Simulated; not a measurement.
# ZrSn3O8: the cell at several levels of theory

Cell and atoms of ZrSn3O8 (tetragonal host) are relaxed in turn with PBE, r2SCAN and PBEsol. This is a trial cell built on a prototype, not taken from a measured structure, and it needn't be the compound's ground state.

Program: an electronic-structure code. PAW datasets, plane waves, zero pressure. All values are calculated for a non-magnetic cell, which may be hypothetical.

**1. The cell**

This is the cell as the run starts from it, not yet at rest; its lengths are not the crystal's.

Space group Pmm2 (No. 25), orthorhombic; conventional cell a = 3.296 Å, b = 6.592 Å, c = 4.791 Å, 8.67 Å³ an atom. Near Sn stand 4 O at 1.90 Å; near O stand 1 Zr at 1.90 Å and 1 Sn at 1.90 Å; near O stand 2 Sn at 1.90 Å.

Coordinates:

```cif
data_structure
_symmetry_space_group_name_H-M 'Pmm2'
_symmetry_Int_Tables_number 25
_cell_length_a 3.2960
_cell_length_b 6.5920
_cell_length_c 4.7910
_cell_angle_alpha 90.000
_cell_angle_beta 90.000
_cell_angle_gamma 90.000
_cell_volume 104.10
loop_
_atom_site_label
_atom_site_type_symbol
_atom_site_symmetry_multiplicity
_atom_site_Wyckoff_symbol
_atom_site_fract_x
_atom_site_fract_y
_atom_site_fract_z
_atom_site_occupancy
Sn1 Sn 1 c 0.50000 0.00000 0.50000 1
Sn2 Sn 2 g 0.00000 0.75000 0.00000 1
O1 O 2 h 0.50000 0.75000 0.30279 1
O2 O 1 a 0.00000 0.00000 0.19721 1
O3 O 1 a 0.00000 0.00000 0.69721 1
O4 O 2 h 0.50000 0.75000 0.80279 1
Zr1 Zr 1 d 0.50000 0.50000 0.50000 1
O5 O 1 b 0.00000 0.50000 0.19721 1
O6 O 1 b 0.00000 0.50000 0.69721 1
```

**2. Relaxation with PBE**

input.yaml reads:

```yaml
crystal:
  lattice:
    - [3.29601972, 0.0, 0.0]
    - [0.0, 6.59203945, 0.0]
    - [0.0, 0.0, 4.79102416]
  atoms:
    - { symbol: Sn, position: [0.5, 0.0, 0.5] }
    - { symbol: Sn, position: [0.0, 0.75, 0.0] }
    - { symbol: O, position: [0.5, 0.75, 0.30279212] }
    - { symbol: O, position: [0.0, 0.0, 0.19720788] }
    - { symbol: O, position: [0.0, 0.0, 0.69720788] }
    - { symbol: O, position: [0.5, 0.75, 0.80279212] }
    - { symbol: Zr, position: [0.5, 0.5, 0.5] }
    - { symbol: Sn, position: [0.0, 0.25, 0.0] }
    - { symbol: O, position: [0.5, 0.25, 0.30279212] }
    - { symbol: O, position: [0.0, 0.5, 0.19720788] }
    - { symbol: O, position: [0.0, 0.5, 0.69720788] }
    - { symbol: O, position: [0.5, 0.25, 0.80279212] }
kpoints:
  mp_grid: { grid: [8, 4, 6] }
hamiltonian:
  xc: pbe
scf:
  occupations: { method: fermi_dirac, width: 0.02 }
relax:
  f_tol: 0.005
  cell: {}
```

The program printed:

```text
Engine: dft, x86_64-unknown-linux-gnu
Pseudopotentials: kind: paw
Pseudopotential: Sn, paw, valence charge 14, recommended cutoff 420 eV (normal), Sn.paw
Pseudopotential: O, paw, valence charge 6, recommended cutoff 420 eV (normal), O.paw
Pseudopotential: Zr, paw, valence charge 12, recommended cutoff 420 eV (normal), Zr.paw
Functional definition: PBE
  parameter kappa = 0.804
  parameter beta = 0.06672455060314922
  exchange = pbe_x(kappa = kappa, mu = beta*pi^2/3)
  correlation = pbe_c(beta = beta)
Crystal: 12 atoms, lattice volume = 104.097 Å³
Basis set: ecut = 420 eV, 2069 PW (Γ), exchange–correlation on 48×90×72 points (8 copies of the dense FFT grid, shifted against one another)
Bands: 63, of which v1, the nominal top of the filled ones, is band 51 counted from 1 (50 counted from 0)
Symmetry: 4 space group operations
Space group: Pmm2 (ITA 25), of the structure as read, at distance tolerance 4.7e-5 Å
k-points: 60 of 192 (time reversal used)
Non-local potential: Sn, projectors of the file, l = 0: 2, l = 1: 2, l = 2: 2, l = 3: 2
Non-local potential: O, projectors of the file, l = 0: 2, l = 1: 2, l = 2: 1
Non-local potential: Zr, projectors of the file, l = 0: 3, l = 1: 2, l = 2: 2, l = 3: 2
PAW form: soft (Blöchl's): semilocal exchange-correlation on the pseudo side does not see the compensation charge
PAW one-centre angular grid: Sn, 590 points (default); XC on 64 Gauss nodes
PAW one-centre angular grid: O, 110 points (default); XC on 64 Gauss nodes
PAW one-centre angular grid: Zr, 590 points (default); XC on 64 Gauss nodes
Initial density: superposition of atomic densities (neutral atoms: chi_scale 0, normalization atom), corrected by the library's trained network
Initial wavefunctions: pseudopotential atomic-orbital guess
Functional: x = pbe(κ = 0.804, μ = 0.2195149727645171), c = pbe(β = 0.06672455060314922)
SCF iter   1: F=—  HF=-26790.257352 eV  |F-HF|=—  |Δ(HF+E_count)|=         —  Δρ=6.38e-3  dr2=2.61e-2  ethr=1.77e-3  ⟨swp⟩=6.6  Hψ=16892  notcnv=0  defer=47
preconditioner: auto → Resta (q_TF=auto, 2.719 Å⁻¹)  ε∞=4.1  [insulator: Δε(μ)=3.798 eV  Ē_g=20.554 eV  σ=0.020 eV  W_gap=1.00  n_scr=38 (ndim 8)  ℏωp=36.4 eV  f_vac=0.010  D(μ)=0.00/eV (n_scr^D=0)  ε∞_Penn≈4.1]
SCF iter   2: F=—  HF=-26790.249671 eV  |F-HF|=—  |Δ(HF+E_count)|=   7.68e-3  Δρ=3.04e-3  dr2=5.69e-3  ethr=2.56e-5  ⟨swp⟩=2.8  Hψ=7469  notcnv=0  defer=390
SCF iter   3: F=—  HF=-26790.249158 eV  |F-HF|=—  |Δ(HF+E_count)|=   5.13e-4  Δρ=7.02e-4  dr2=3.58e-4  ethr=5.58e-6  ⟨swp⟩=2.0  Hψ=6060  notcnv=0  defer=390
SCF iter   4: F=—  HF=-26790.249121 eV  |F-HF|=—  |Δ(HF+E_count)|=   3.70e-5  Δρ=2.27e-4  dr2=3.51e-5  ethr=3.51e-7  ⟨swp⟩=2.5  Hψ=6417  notcnv=0  defer=390
SCF iter   5: F=—  HF=-26790.249131 eV  |F-HF|=—  |Δ(HF+E_count)|=   9.60e-6  Δρ=8.78e-5  dr2=5.54e-6  ethr=3.44e-8  ⟨swp⟩=2.0  Hψ=5378  notcnv=0  defer=390
SCF iter   6: F=—  HF=-26790.249131 eV  |F-HF|=—  |Δ(HF+E_count)|=   3.65e-7  Δρ=2.54e-5  dr2=4.99e-7  ethr=5.43e-9  ⟨swp⟩=2.0  Hψ=5132  notcnv=0  defer=390
SCF iter   7: F=-26790.249131 eV  HF=-26790.249131 eV  |F-HF|=7.37e-9  |Δ(HF+E_count)|=   1.33e-7  Δρ=8.44e-6  dr2=6.08e-8  ethr=9.80e-11  ⟨swp⟩=5.9  Hψ=14216  notcnv=0
SCF 1 converged in 7 iterations: F = -26790.249131 eV  dr2 = 6.08e-8
relax step   1: F+E_penalty+E_count = -26790.24913135 eV  Δ(F+E_penalty+E_count) = +0.000e0 eV  max|allowed force component| = 1.607e0 eV/Å  Δτ_max = 0.0000 Å  P = +108.122 GPa  Ω = 104.097 Å³  (7 SCF iters, dr2 threshold 1.00e-7 eV, accepted)
[... from here on, the SCF cycles and remarks between the steps are left out ...]
relax step   2: F+E_penalty+E_count = -26796.87046399 eV  Δ(F+E_penalty+E_count) = -6.621e0 eV  max|allowed force component| = 4.163e-1 eV/Å  Δτ_max = 0.0102 Å  P = +38.979 GPa  Ω = 119.496 Å³  energy of the carried Pulay correction = -1.103e-1 eV  (8 SCF iters, dr2 threshold 1.20e-6 eV, accepted)
relax step   3: F+E_penalty+E_count = -26798.41311815 eV  Δ(F+E_penalty+E_count) = -1.543e0 eV  max|allowed force component| = 2.463e-1 eV/Å  Δτ_max = 0.0141 Å  P = +9.520 GPa  Ω = 130.609 Å³  energy of the carried Pulay correction = -1.810e-1 eV  (8 SCF iters, dr2 threshold 1.20e-6 eV, accepted)
relax step   4: F+E_penalty+E_count = -26798.53954099 eV  Δ(F+E_penalty+E_count) = -1.264e-1 eV  max|allowed force component| = 2.071e-1 eV/Å  Δτ_max = 0.0202 Å  P = +0.736 GPa  Ω = 135.105 Å³  energy of the carried Pulay correction = -2.077e-1 eV  (8 SCF iters, dr2 threshold 1.20e-6 eV, accepted)
relax step   5: F+E_penalty+E_count = -26798.55340245 eV  Δ(F+E_penalty+E_count) = -1.386e-2 eV  max|allowed force component| = 2.661e-1 eV/Å  Δτ_max = 0.0270 Å  P = +0.905 GPa  Ω = 135.332 Å³  energy of the carried Pulay correction = -2.091e-1 eV  (6 SCF iters, dr2 threshold 1.20e-6 eV, accepted)
relax step   6: F+E_penalty+E_count = -26798.56244631 eV  Δ(F+E_penalty+E_count) = -9.044e-3 eV  max|allowed force component| = 2.003e-1 eV/Å  Δτ_max = 0.0111 Å  P = -1.111 GPa  Ω = 136.716 Å³  energy of the carried Pulay correction = -2.171e-1 eV  (7 SCF iters, dr2 threshold 1.20e-6 eV, accepted)
relax step   7: F+E_penalty+E_count = -26798.57798551 eV  Δ(F+E_penalty+E_count) = -1.554e-2 eV  max|allowed force component| = 7.438e-2 eV/Å  Δτ_max = 0.0288 Å  P = +0.009 GPa  Ω = 136.486 Å³  energy of the carried Pulay correction = -2.158e-1 eV  (6 SCF iters, dr2 threshold 1.20e-6 eV, accepted)
relax step   8: F+E_penalty+E_count = -26798.57597470 eV  Δ(F+E_penalty+E_count) = +2.011e-3 eV  max|allowed force component| = 1.514e-1 eV/Å  Δτ_max = 0.0171 Å  P = +0.005 GPa  Ω = 136.531 Å³  energy of the carried Pulay correction = -2.160e-1 eV  (7 SCF iters, dr2 threshold 3.46e-7 eV, rejected (line search))
relax step   9: F+E_penalty+E_count = -26798.57861365 eV  Δ(F+E_penalty+E_count) = -6.281e-4 eV  max|allowed force component| = 1.243e-2 eV/Å  Δτ_max = 0.0045 Å  P = -0.009 GPa  Ω = 136.504 Å³  energy of the carried Pulay correction = -2.159e-1 eV  (11 SCF iters, accepted)
relax step  10: F+E_penalty+E_count = -26798.57869722 eV  Δ(F+E_penalty+E_count) = -8.357e-5 eV  max|allowed force component| = 3.282e-3 eV/Å  Δτ_max = 0.0016 Å  P = +0.012 GPa  Ω = 136.502 Å³  energy of the carried Pulay correction = -2.159e-1 eV  (6 SCF iters, dr2 threshold 2.48e-8 eV, accepted)
relax step  11: F+E_penalty+E_count = -26799.33264033 eV  Δ(F+E_penalty+E_count) = -7.539e-1 eV  max|allowed force component| = 2.374e-2 eV/Å  Δτ_max = 0.0000 Å  P = +6.320 GPa  Ω = 136.502 Å³  stress off target by 7.42e0 GPa  SCF on the basis re-selected at this cell (its energy is not comparable with the rows above)  (10 SCF iters)
relax step  12: F+E_penalty+E_count = -26799.41465889 eV  Δ(F+E_penalty+E_count) = -8.202e-2 eV  max|allowed force component| = 1.020e-1 eV/Å  Δτ_max = 0.0389 Å  P = -0.057 GPa  Ω = 141.989 Å³  energy of the carried Pulay correction = -3.281e-2 eV  (8 SCF iters, dr2 threshold 1.20e-6 eV, accepted)
relax step  13: F+E_penalty+E_count = -26799.41159855 eV  Δ(F+E_penalty+E_count) = +3.060e-3 eV  max|allowed force component| = 1.914e-1 eV/Å  Δτ_max = 0.0328 Å  P = +0.239 GPa  Ω = 142.442 Å³  energy of the carried Pulay correction = -3.589e-2 eV  (6 SCF iters, dr2 threshold 1.20e-6 eV, accepted)
relax step  14: F+E_penalty+E_count = -26799.41638683 eV  Δ(F+E_penalty+E_count) = -4.788e-3 eV  max|allowed force component| = 1.889e-2 eV/Å  Δτ_max = 0.0184 Å  P = -0.029 GPa  Ω = 142.495 Å³  energy of the carried Pulay correction = -3.626e-2 eV  (6 SCF iters, dr2 threshold 1.20e-6 eV, accepted)
relax step  15: F+E_penalty+E_count = -26799.41686261 eV  Δ(F+E_penalty+E_count) = -4.758e-4 eV  max|allowed force component| = 3.277e-3 eV/Å  Δτ_max = 0.0018 Å  P = -0.009 GPa  Ω = 142.437 Å³  energy of the carried Pulay correction = -3.585e-2 eV  (7 SCF iters, dr2 threshold 2.23e-8 eV, accepted)
relax step  16: F+E_penalty+E_count = -26799.45634609 eV  Δ(F+E_penalty+E_count) = -3.948e-2 eV  max|allowed force component| = 6.294e-3 eV/Å  Δτ_max = 0.0000 Å  P = +0.053 GPa  Ω = 142.437 Å³  stress off target by 2.51e-1 GPa  SCF on the basis re-selected at this cell (its energy is not comparable with the rows above)  (8 SCF iters)
relax step  17: F+E_penalty+E_count = -26799.45593831 eV  Δ(F+E_penalty+E_count) = +4.078e-4 eV  max|allowed force component| = 8.825e-3 eV/Å  Δτ_max = 0.0055 Å  P = -0.011 GPa  Ω = 142.625 Å³  energy of the carried Pulay correction = -9.285e-4 eV  (7 SCF iters, dr2 threshold 1.57e-7 eV, accepted)
relax step  18: F+E_penalty+E_count = -26799.45594361 eV  Δ(F+E_penalty+E_count) = -5.298e-6 eV  max|allowed force component| = 1.532e-3 eV/Å  Δτ_max = 0.0018 Å  P = +0.010 GPa  Ω = 142.627 Å³  energy of the carried Pulay correction = -9.467e-4 eV  (7 SCF iters, dr2 threshold 4.87e-9 eV, accepted)
relax step  19: F+E_penalty+E_count = -26799.45672789 eV  Δ(F+E_penalty+E_count) = -7.843e-4 eV  max|allowed force component| = 1.831e-3 eV/Å  Δτ_max = 0.0000 Å  P = +0.014 GPa  Ω = 142.627 Å³  stress off target by 3.64e-2 GPa  SCF on the basis re-selected at this cell (its energy is not comparable with the rows above)  (5 SCF iters)
basis re-selected at this cell: Δ(F+E_penalty+E_count) = -7.843e-4 eV, ΔP = +0.004 GPa vs the last step (what re-selecting the basis moved, of the pressure what is left beyond the Pulay correction that the steps carried, after the strain that the cell walked since its last selection, with what the two solves' SCF thresholds leave and, on support functions, any second-order correction that the steps lacked; it is no measure of the basis error at this ecutwfc). This SCF's stress stands 3.64e-2 GPa from its target on what of the cell is left free (relax.cell.stress_tol is 5.00e-2 GPa) and its largest allowed force component is 1.83e-3 eV/Å (relax.f_tol is 5.00e-3 eV/Å): within both
SCF converged after 5 iterations
Free energy (F): -26799.456728 eV
Harris-Foulkes:  -26799.456728 eV  (|F-HF|=2.04e-10)
Internal energy: -26799.456728 eV  (E = F + TS)
E sigma→0 (E₀):  -26799.456728 eV
Fermi energy:    10.526207 eV
--- Per-component energies (eV) ---
  E_band       = -241.866520
  E_kinetic    = 2301.802799
  E_local      = -5188.272594  (includes V_loc(G=0)·N_el)
  E_nonlocal   = 371.491799
  E_hartree    = 2488.546889
  E_xc         = -1892.412858
  E_vxc        = -1225.835416  (∫ρ·V_xc dr)
  E_paw        = -16657.279309  (= ΣΔE_a)
  E_vpaw       = -1478.166404  (= ΣTr[D̂ρ^β])
  E_aug_tail   = 0.019548  (compensation charges beyond the density's cutoff)
  E_ewald      = -8223.353002
  E_smearing   = -0.000000  (= −TS)
  E_closure    = 0.000000  (closes the sum)
  Σ components = -26799.456728   (vs F -26799.456728, Δ=0.00e0)
--- Forces (eV/Å), atoms counted from 1 ---
  atom   1  Sn     0.00000000    -0.00000000    -0.00135742
  atom   2  Sn    -0.00000000     0.00071795     0.00038432
  atom   3  O     -0.00000000    -0.00183105     0.00027035
  atom   4  O      0.00000000    -0.00000000     0.00053678
  atom   5  O      0.00000000     0.00000000    -0.00033045
  atom   6  O      0.00000000    -0.00031203    -0.00031816
  atom   7  Zr     0.00000000    -0.00000000    -0.00027416
  atom   8  Sn    -0.00000000    -0.00071795     0.00038432
  atom   9  O      0.00000000     0.00183105     0.00027035
  atom  10  O      0.00000000    -0.00000000    -0.00049718
  atom  11  O      0.00000000    -0.00000000     0.00124786
  atom  12  O      0.00000000     0.00031203    -0.00031816
  max |Σ_I F_I| component: 1.55e-6 eV/Å
--- Stress (GPa, compression-positive) ---
       -0.011446       0.000000       0.000000
        0.000000       0.036382       0.000000
        0.000000       0.000000       0.016955
  P = ⅓ Tr σ = 0.0140 GPa (0.140 kbar)
--- Band table (eV; the first three rows and the last of 60) ---
  k-point 0: bands = ["-37.5182", "-15.7552", "-15.7156", "-15.5129", "-10.8961", "-10.6512", "-10.6510", "-10.6152", "-10.4265", "-10.3683", "-10.3474", "-10.3321", "-10.3205", "-10.2666", "-10.2441", "-10.2422", "-10.1736", "-10.1492", "-10.0797", "-8.6227", "-7.2316", "-6.9632", "-6.6092", "-6.3188", "-6.2788", "-5.9560", "-5.5533", "3.3572", "3.5231", "4.9525", "5.2984", "5.7192", "5.7464", "6.5597", "6.5697", "6.6935", "6.9757", "7.2715", "7.4464", "8.2728", "8.3657", "8.4169", "8.4385", "8.4441", "8.7777", "8.9130", "9.1561", "9.1691", "9.3983", "9.5191", "9.7253", "11.2569", "13.2767", "13.8950", "14.7139", "15.4751", "16.2987", "16.9978", "17.0197", "17.5350", "18.3018", "18.5868", "19.0912"]
[... 3 lines left out ...]
--- Relaxed structure (16 steps of the walk, 15 accepted, 3 SCFs on fresh bases) ---
  F+E_penalty+E_count = -26799.45672789 eV   max|allowed force component| = 1.831e-3 eV/Å   (the final SCF, on the basis selected at the relaxed cell)
  cell:  # Å, volume = 142.6271 Å³
    - [3.537771085640946, 0.0, 0.0]
    - [0.0, 7.346423068191405, 0.0]
    - [0.0, 0.0, 5.487778068135833]
  atoms:
    - { symbol: Sn, position: [0.5, -1.5076547993732737e-20, 0.48608615566241636] }
    - { symbol: Sn, position: [-7.547465497264014e-35, 0.7483286030703522, 0.007876086203131925] }
    - { symbol: O, position: [0.5, 0.751254561742182, 0.3212734654446953] }
    - { symbol: O, position: [-7.547465497264014e-35, -1.5076547993732737e-20, 0.17359955129029145] }
    - { symbol: O, position: [-7.547465497264014e-35, -1.5076547993732737e-20, 0.6741569113940572] }
    - { symbol: O, position: [0.5, 0.7401259582440974, 0.8210742130388596] }
    - { symbol: Zr, position: [0.5, 0.4999999999999999, 0.5027872188507903] }
    - { symbol: Sn, position: [-7.547465497264014e-35, 0.2516713969296474, 0.007876086203131925] }
    - { symbol: O, position: [0.5, 0.24874543825781786, 0.3212734654446953] }
    - { symbol: O, position: [-7.547465497264014e-35, 0.4999999999999999, 0.18569017672039914] }
    - { symbol: O, position: [-7.547465497264014e-35, 0.4999999999999999, 0.6772324567086717] }
    - { symbol: O, position: [0.5, 0.25987404175590234, 0.8210742130388596] }
```

It took 60 s on 1 × NVIDIA H100 80GB HBM3 with 2 threads of AMD EPYC 7R13 (Zen 3), shared host; peak host memory 1.4 GiB.

The path of the relaxation:

| step | energy change (meV/atom) | largest force (eV/Å) | pressure (GPa) | volume (Å³/atom) |
| --- | --- | --- | --- | --- |
| 1 | 0.0 | 1.6067 | 108.12 | 8.675 |
| 2 | -551.8 | 0.4163 | 38.98 | 9.958 |
| 3 | -680.3 | 0.2463 | 9.52 | 10.884 |
| 4 | -690.9 | 0.2071 | 0.74 | 11.259 |
| 5 | -692.0 | 0.2661 | 0.91 | 11.278 |
| 6 | -692.8 | 0.2003 | -1.11 | 11.393 |
| 7 | -694.1 | 0.0744 | 0.01 | 11.374 |
| 8* | -693.9 | 0.1514 | 0.01 | 11.378 |
| 9 | -694.1 | 0.0124 | -0.01 | 11.375 |
| 10 | -694.1 | 0.0033 | 0.01 | 11.375 |
| 11 | -757.0 | 0.0237 | 6.32 | 11.375 |
| 12 | -763.8 | 0.1020 | -0.06 | 11.832 |
| 13 | -763.5 | 0.1914 | 0.24 | 11.870 |
| 14 | -763.9 | 0.0189 | -0.03 | 11.875 |
| 15 | -764.0 | 0.0033 | -0.01 | 11.870 |
| 16 | -767.3 | 0.0063 | 0.05 | 11.870 |
| 17 | -767.2 | 0.0088 | -0.01 | 11.885 |
| 18 | -767.2 | 0.0015 | 0.01 | 11.886 |
| 19 | -767.3 | 0.0018 | 0.01 | 11.886 |

A star marks a trial step that the optimiser took back.

Steps 11, 16, 19 solve the same cell on a plane-wave basis chosen anew, so the energy can jump there without a move.

The table lists every geometry solved, with passes on a fresh basis, whose energies don't compare exactly with the rows above.

|  | before | after | change |
| --- | --- | --- | --- |
| a (Å) | 3.296 | 3.538 | +7.33 % |
| b (Å) | 6.592 | 7.346 | +11.44 % |
| c (Å) | 4.791 | 5.488 | +14.54 % |
| volume (Å³/atom) | 8.675 | 11.886 | +37.01 % |
| shortest distance (Å) | 1.900 | 2.011 | +5.88 % |
| space group | Pmm2 | Pmm2 | same |

[end of part 1 of 3]
